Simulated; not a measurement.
# C2H7FSi: the cost of one run

The runs use an electronic-structure code, Gaussian basis; the settings change from run to run.

### Step 1. The molecule

The geometry comes from an earlier relaxation with PBE0-D4 in a triple-zeta def2 set; it is a stationary point, not always the lowest conformer.

SMILES `C[SiH2]CF`, 11 atoms, charge 0, spin multiplicity 1.

Atoms are counted from 1 here; the program's logs count them from 0.

Bond lengths: C1–Si2 1.866 Å, C1–H5 1.092 Å, C1–H6 1.093 Å, C1–H7 1.092 Å, Si2–C3 1.896 Å, Si2–H8 1.488 Å, Si2–H9 1.491 Å, C3–F4 1.395 Å, C3–H10 1.096 Å, C3–H11 1.095 Å. Angles: Si2–C1–H5 111.1°, Si2–C1–H6 111.0°, Si2–C1–H7 110.2°, H5–C1–H6 108.1°, H5–C1–H7 108.2°, H6–C1–H7 108.2°, C1–Si2–C3 110.5°, C1–Si2–H8 110.8°, C1–Si2–H9 111.4°, C3–Si2–H8 108.8°, C3–Si2–H9 106.6°, H8–Si2–H9 108.6°, Si2–C3–F4 110.1°, Si2–C3–H10 111.3°, Si2–C3–H11 111.7°, F4–C3–H10 107.9°, F4–C3–H11 108.1°, H10–C3–H11 107.6°.

### Step 2. r2SCAN50/aug-pcseg-2

This run has multiplicity 3, finite nuclei.

in.yaml reads:

```yaml
crystal:
  periodic: [false, false, false]
  atoms:
    - {symbol: C, position_ang: [-0.010384, 1.506473, -0.463707]}
    - {symbol: Si, position_ang: [-0.526739, 0.024344, 0.545515]}
    - {symbol: C, position_ang: [0.410632, -1.523905, -0.018724]}
    - {symbol: F, position_ang: [1.786065, -1.311086, 0.070144]}
    - {symbol: H, position_ang: [-0.510823, 2.412489, -0.114863]}
    - {symbol: H, position_ang: [-0.256409, 1.366745, -1.518970]}
    - {symbol: H, position_ang: [1.068157, 1.659718, -0.382696]}
    - {symbol: H, position_ang: [-0.254178, 0.248931, 1.990792]}
    - {symbol: H, position_ang: [-1.978514, -0.270393, 0.376543]}
    - {symbol: H, position_ang: [0.176016, -1.775050, -1.059378]}
    - {symbol: H, position_ang: [0.161578, -2.395366, 0.596044]}
basis:
  gaussian: {orbitals: aug-pcseg-2, nuclear_model: gaussian}
magnetization: {spin_polarized: true, initial_magnetization: 2}
hamiltonian: {xc: {name: r2SCAN50}}
output: {forces: true}
```

Run with:

```console
> dft run in.yaml --threads 2 --pin off --events-out ev --progress --plain --max-ram 4352MiB
```

What time and memory should one allow on 2 threads of Arm Neoverse V1, shared host?

About 2.9 min, with a peak of 1.1 GiB.
